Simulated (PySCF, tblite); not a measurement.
# C4H5BrN2Si2: geometry, infrared bands and NMR shifts

Aim: predict the infrared bands and NMR shifts of C4H5BrN2Si2 (`N#CC#C[Si@@]1(Br)CN[SiH2]1`).

The runs use tblite 0.8.0 and PySCF 2.14.0, with density-fitted response routines of our own; the level of theory stands in each step. All values are computed, except where a source is named. Atoms count from 0, in the outputs and in this text.

**1. The molecule as given**

14 atoms, charge 0, multiplicity 1; geometry from: force field or distance geometry start.

Bonds of the start (Å): N0–C1 1.18, C1–C2 1.53, C2–C3 1.22, C3–Si4 1.83, Si4–Br5 2.20, Si4–C6 1.92, C6–N7 1.49, N7–Si8 1.71, Si8–Si4 2.21, C6–H9 1.10, C6–H10 1.10, N7–H11 1.03, Si8–H12 1.49, Si8–H13 1.49.

**2. Geometry optimisation with GFN2-xTB**

What the job is given:

```
{"job": {"kind": "relax", "xc": "GFN2-xTB", "basis": "xTB"}, "charge": 0, "multiplicity": 1}
N      4.930200    -0.052400     2.378800
C      3.961600    -0.070300     1.712100
C      2.704300    -0.108500     0.847100
C      1.706200    -0.121000     0.152600
Si     0.187700    -0.173700    -0.875600
Br     0.593300    -0.770600    -2.954000
C     -1.345400    -1.081900    -0.155900
N     -1.899100     0.135100     0.508400
Si    -1.361900     1.366200    -0.548700
H     -1.079500    -1.883100     0.552800
H     -1.993800    -1.519100    -0.930200
H     -2.923300     0.133700     0.610400
H     -1.067900     2.578300     0.265000
H     -2.413000     1.541900    -1.585100
```

Started as:

```sh
OMP_NUM_THREADS=1 python probes_run.py task.json out
```

This one command runs all jobs of the session in turn.

The program printed:

```text
step      E/eV     max force
  0    -663.29439    4.043
  1    -663.65986    5.577
  2    -663.77102    5.382
  3    -663.94157    3.635
  4    -663.98520    2.431
  5    -664.06139    0.878
  6    -664.10078    0.778
  7    -664.16411    1.392
  8    -664.21691    0.919
  9    -664.25838    0.771
 10    -664.28946    0.370
 11    -664.30711    0.320
 12    -664.31976    0.375
 13    -664.33330    0.425
 14    -664.34610    0.293
 15    -664.35517    0.238
 16    -664.36183    0.286
 17    -664.36924    0.376
 18    -664.37693    0.311
 19    -664.38326    0.220
 20    -664.38752    0.199
 21    -664.39054    0.180
 22    -664.39384    0.188
 23    -664.39770    0.210
 24    -664.40122    0.200
 25    -664.40410    0.156
 26    -664.40620    0.126
 27    -664.40751    0.071
 28    -664.40846    0.070
 29    -664.40947    0.102
 30    -664.41078    0.145
 31    -664.41232    0.135
 32    -664.41362    0.093
 33    -664.41451    0.075
 34    -664.41528    0.089
 35    -664.41629    0.101
 36    -664.41748    0.095
 37    -664.41857    0.078
 38    -664.41945    0.073
 39    -664.42031    0.086
 40    -664.42135    0.098
 41    -664.42256    0.099
 42    -664.42370    0.087
 43    -664.42461    0.092
 44    -664.42528    0.074
 45    -664.42583    0.067
 46    -664.42628    0.052
 47    -664.42662    0.055
 48    -664.42689    0.055
 49    -664.42712    0.039
 50    -664.42734    0.038
 51    -664.42758    0.046
 52    -664.42784    0.059
 53    -664.42804    0.052
 54    -664.42817    0.033
 55    -664.42826    0.031
 56    -664.42838    0.047
 57    -664.42852    0.051
 58    -664.42863    0.034
 59    -664.42871    0.020
 60    -664.42878    0.024
 61    -664.42888    0.045
 62    -664.42901    0.056
 63    -664.42915    0.044
 64    -664.42925    0.020
 65    -664.42931    0.022
 66    -664.42937    0.029
 67    -664.42944    0.035
 68    -664.42953    0.028
 69    -664.42961    0.026
 70    -664.42969    0.022
 71    -664.42977    0.025
 72    -664.42985    0.021
 73    -664.42992    0.021
 74    -664.42999    0.021
 75    -664.43005    0.016
 76    -664.43009    0.015
 77    -664.43014    0.017
 78    -664.43021    0.028
 79    -664.43033    0.040
 80    -664.43053    0.049
 81    -664.43076    0.047
 82    -664.43093    0.026
 83    -664.43102    0.025
 84    -664.43106    0.024
 85    -664.43113    0.023
 86    -664.43124    0.029
 87    -664.43138    0.030
 88    -664.43152    0.035
 89    -664.43161    0.036
 90    -664.43167    0.027
 91    -664.43172    0.017
 92    -664.43177    0.015
 93    -664.43180    0.011
 94    -664.43181    0.012
 95    -664.43183    0.014
 96    -664.43187    0.021
 97    -664.43192    0.034
 98    -664.43198    0.029
 99    -664.43201    0.016
100    -664.43202    0.003
```

The steps of the relaxation: (not every step is listed)

```
step  energy from step 0 (eV)  largest force (eV/Å)
   0                   0.0000                4.0427
   1                  -0.3655                5.5773
   2                  -0.4766                5.3815
   3                  -0.6472                3.6346
   4                  -0.6908                2.4312
   5                  -0.7670                0.8776
   6                  -0.8064                0.7784
   7                  -0.8697                1.3923
   8                  -0.9225                0.9188
  16                  -1.0674                0.2859
  24                  -1.1068                0.2005
  32                  -1.1192                0.0927
  40                  -1.1270                0.0980
  48                  -1.1325                0.0554
  56                  -1.1340                0.0470
  64                  -1.1349                0.0196
  72                  -1.1355                0.0212
  80                  -1.1361                0.0488
  88                  -1.1371                0.0353
  95                  -1.1374                0.0138
  96                  -1.1375                0.0213
  97                  -1.1375                0.0338
  98                  -1.1376                0.0292
  99                  -1.1376                0.0157
 100                  -1.1376                0.0032
```

Close pairs (by a distance rule), those that changed most:

```
   bond  before (Å)  after (Å)  change (Å)
  C1–C2       1.527      1.363      -0.164
Si4–Si8       2.209      2.331      +0.122
Si4–Br5       2.200      2.256      +0.056
  C6–N7       1.493      1.460      -0.033
  N0–C1       1.176      1.150      -0.026
Si8–H12       1.489      1.463      -0.026
 N7–H11       1.029      1.006      -0.023
Si8–H13       1.487      1.465      -0.021
```

The end geometry stands in the next job.

**3. Vibrational analysis with GFN2-xTB**

What the job is given:

```
{"job": {"kind": "ir", "xc": "GFN2-xTB", "basis": "xTB"}, "charge": 0, "multiplicity": 1}
N      4.866337    -0.216698     2.169034
C      3.904621    -0.199138     1.539404
C      2.759332    -0.170439     0.801553
C      1.727785    -0.168965     0.160929
Si     0.179367    -0.014875    -0.843403
Br     0.790718    -0.874878    -2.837706
C     -1.230752    -1.058345    -0.045113
N     -2.158812     0.057444     0.116889
Si    -1.550741     1.518585    -0.542801
H     -0.991210    -1.516546     0.918369
H     -1.649777    -1.840384    -0.685698
H     -3.058937    -0.144802     0.517870
H     -1.344546     2.582740     0.440313
H     -2.244064     2.020939    -1.731807
```

The program printed:

```text
mode    cm-1     km/mol
  1      32.2      2.52
  2      49.3      2.06
  3      66.6      4.42
  4      91.6      8.14
  5     134.7      1.25
  6     143.9      6.01
  7     157.0      6.10
  8     249.6     29.89
  9     255.4     29.35
 10     265.4     18.84
 11     342.8      0.89
 12     430.3     27.06
 13     444.8     43.20
 14     471.9    101.04
 15     496.0     13.09
 16     499.1     13.26
 17     526.9     13.65
 18     562.7     84.01
 19     631.6    405.53
 20     708.5     24.41
 21     758.3     40.13
 22     793.1    284.88
 23     870.1    140.78
 24    1045.4     50.40
 25    1073.4     24.49
 26    1128.3     10.70
 27    1167.7     37.26
 28    1325.3     34.28
 29    1490.6      3.64
 30    2212.2    397.42
 31    2221.7      3.85
 32    2237.7    248.06
 33    2339.7    250.33
 34    2903.5     56.40
 35    2935.4     32.11
 36    3481.0      6.33
```

The strongest bands and the atoms that carry them (share of the mass-weighted mode):

```
cm⁻¹  km/mol                         atoms
 472   101.0                      Si4 52 %
 563    84.0             Si4 55 %, C6 11 %
 632   405.5  H13 40 %, H12 40 %, Si8 14 %
 793   284.9            H13 45 %, H12 43 %
 870   140.8             N7 42 %, Si8 31 %
2212   397.4            H13 75 %, H12 20 %
2238   248.1            H12 77 %, H13 21 %
2340   250.3              C1 59 %, N0 34 %
```

**4. NMR shieldings: PBE0/pcSseg-1**

Same as in step 3 but for these lines:

```diff
@@ -1,2 +1,2 @@
-{"job": {"kind": "ir", "xc": "GFN2-xTB", "basis": "xTB"}, "charge": 0, "multiplicity": 1}
+{"job": {"kind": "nmr", "xc": "PBE0", "basis": "pcSseg-1"}, "charge": 0, "multiplicity": 1}
 N      4.866337    -0.216698     2.169034
```

Level: GIAO PBE0/pcSseg-1 NMR shielding, non-relativistic, gas phase.

The program printed:

```text
coarse grid: 63480 points
cycle   1  E = -3416.7892748508  dE =  8.444e-02  |g| = 8.626e-01  |ddm| = 4.203e+00
cycle   2  E = -3416.6508460466  dE =  1.384e-01  |g| = 1.010e+00  |ddm| = 1.745e+00
cycle   3  E = -3416.8195040408  dE = -1.687e-01  |g| = 4.805e-01  |ddm| = 1.412e+00
cycle   4  E = -3416.8662380752  dE = -4.673e-02  |g| = 1.293e-01  |ddm| = 4.570e-01
cycle   5  E = -3416.8698645550  dE = -3.626e-03  |g| = 3.821e-02  |ddm| = 1.582e-01
cycle   6  E = -3416.8701321862  dE = -2.676e-04  |g| = 1.552e-02  |ddm| = 4.306e-02
cycle   7  E = -3416.8701882556  dE = -5.607e-05  |g| = 5.918e-03  |ddm| = 1.639e-02
cycle   8  E = -3416.8701963184  dE = -8.063e-06  |g| = 1.383e-03  |ddm| = 5.605e-03
final grid: 130608 points
cycle   9  E = -3416.8702396295  dE =  9.797e-07  |g| = 2.387e-03  |ddm| = 3.854e-03
cycle  10  E = -3416.8702336983  dE =  5.931e-06  |g| = 5.258e-03  |ddm| = 6.275e-03
cycle  11  E = -3416.8702410014  dE = -7.303e-06  |g| = 7.116e-04  |ddm| = 4.491e-03
cycle  12  E = -3416.8702411292  dE = -1.278e-07  |g| = 7.843e-05  |ddm| = 7.504e-04
cycle  13  E = -3416.8702411305  dE = -1.321e-09  |g| = 2.010e-05  |ddm| = 8.339e-05
cycle  14  E = -3416.8702411306  dE = -9.368e-11  |g| = 8.860e-06  |ddm| = 2.465e-05
converged SCF energy = -3416.8702411306

GIAO shielding tensors (ppm)
atom      isotropic    diamagn.    paramagn.     s11        s22        s33       span
  0 N      -49.232     341.925    -391.157   -227.567   -226.325    306.195    533.763
  1 C       75.886     265.618    -189.732    -31.508    -31.133    290.299    321.807
  2 C       94.511     247.618    -153.107     19.866     26.702    236.965    217.099
  3 C       94.651     255.862    -161.211    -14.626     -2.695    301.273    315.899
  4 Si     338.148     878.230    -540.082    268.141    357.910    388.394    120.253
  5 Br    2543.146    3123.942    -580.796   2301.566   2515.974   2811.899    510.333
  6 C      129.134     251.478    -122.344    100.956    124.233    162.212     61.256
  7 N      249.813     323.737     -73.923    200.953    232.118    316.370    115.417
  8 Si     361.529     878.491    -516.962    290.866    343.991    449.730    158.863
  9 H       27.742      31.495      -3.753     23.840     27.075     32.312      8.472
 10 H       27.859      30.110      -2.252     23.933     27.440     32.203      8.270
 11 H       31.702      30.561       1.141     21.705     28.970     44.432     22.727
 12 H       25.952      27.989      -2.037     22.955     23.448     31.453      8.498
 13 H       25.931      27.350      -1.419     23.098     23.321     31.373      8.276
```

It took 52 s on 1 thread of Arm Neoverse V1, shared host; peak memory 0.91 GiB.

Shifts follow as δ = σ(reference) − σ, with reference shieldings (ppm) from runs at the same level and on the same kind of geometry: ¹H TMS 31.72, ¹³C TMS 186.9, ²⁹Si TMS 349.2, ¹⁵N NH3 267.7, ⁷⁹Br HBr 2622. The references are single molecules in the gas phase, so shifts against H2O, NH3, PH3, H3PO4 or CFCl3 are not on the usual liquid scales and can be off by tens of ppm.

```
atoms                                                   environment  σ (ppm)  δ (ppm)  δ scaled to CDCl3
   C1                                                nitrile carbon     75.9    111.0              106.5
   C2                                                 alkyne carbon     94.5     92.4               88.3
   C3                                                 alkyne carbon     94.7     92.3               88.1
   C6                                    sp3 CH2 bonded to N and Si    129.1     57.8               54.5
  H13   hydrogen on a silicon bonded to N, Si, in a 4-membered ring    25.93     5.79                  –
  H12   hydrogen on a silicon bonded to N, Si, in a 4-membered ring    25.95     5.76                  –
   H9                     hydrogen on an sp3 CH2 bonded to N and Si    27.74     3.97               3.85
  H10                     hydrogen on an sp3 CH2 bonded to N and Si    27.86     3.86               3.74
  H11  hydrogen on a nitrogen bonded to C, Si, in a 4-membered ring    31.70     0.01                  –
   N0                                              nitrile nitrogen    -49.2    317.0                  –
   N7             nitrogen bonded to C, Si, H, in a 4-membered ring    249.8     17.9                  –
  Si4           silicon bonded to 2 C, Br, Si, in a 4-membered ring    338.1     11.0                  –
  Si8            silicon bonded to N, Si, 2 H, in a 4-membered ring    361.5    -12.4                  –
  Br5                                          bromine bonded to Si     2543       79                  –
```

The scaled column applies a straight-line fit of computed shieldings to shifts measured in CDCl3, with any fitted terms for Cl, Br or S neighbours (root-mean-square error 0.16 ppm for H, 1.9 ppm for C).

The run also stored atomic charges by several schemes (e):

```
atoms  Mulliken    IAO  Hirshfeld  ESP fit
   N0     -0.21  -0.19      -0.17    -0.45
   C1     -0.14   0.14       0.09     0.58
   C2      0.22  -0.04      -0.01    -0.37
   C3     -0.21  -0.25      -0.11     0.16
  Si4      0.68   0.70       0.30    -0.04
  Br5     -0.35  -0.23      -0.11    -0.09
   C6     -0.25  -0.41      -0.11    -0.07
   N7     -0.67  -0.67      -0.24    -0.63
  Si8      0.62   0.65       0.32     0.65
```

Mayer bond orders: N0–C1 2.87, C1–C2 1.10, C2–C3 2.15, C3–Si4 0.92, Si4–Br5 0.90, Si4–C6 0.84, C6–N7 0.94, N7–Si8 1.06, Si8–Si4 0.88.

Ring of atoms Si4, C6, N7, Si8: NICS(0) -2.7, NICS(1) -0.9, NICS(1)zz 3.1 ppm (means of both faces).

**5. Outcome**

| quantity | value |
| --- | --- |
| strongest single infrared mode (GFN2-xTB) | 632 cm⁻¹, 406 km/mol |
| zero-point energy (GFN2-xTB) | 49.4 kcal/mol |
| ¹³C shifts against TMS (PBE0/pcSseg-1) | 111.0, 92.4, 92.3, 57.8 ppm |
| ¹H shifts against TMS (PBE0/pcSseg-1) | 5.79, 5.76, 3.97, 3.86, 0.01 ppm |
| ¹⁵N shifts against NH3 (PBE0/pcSseg-1) | 317.0, 17.9 ppm |
| ²⁹Si shifts against TMS (PBE0/pcSseg-1) | 11.0, -12.4 ppm |
| ⁷⁹Br shifts against HBr (PBE0/pcSseg-1) | 79 ppm |

In words: Relaxing lowered the energy by 1.138 eV in 100 steps; the close pair that moved most is C1–C2, from 1.527 to 1.363 Å. No mode is imaginary among the 36: a minimum at this level. The strongest single mode, at 632 cm⁻¹, moves mainly H13 and H12. Unscaled tight-binding wavenumbers are off by several per cent, some by more. Its intensities can rank the bands wrongly. Spin-orbit coupling is left out, which matters for shieldings and couplings at and beside the heavy atoms.
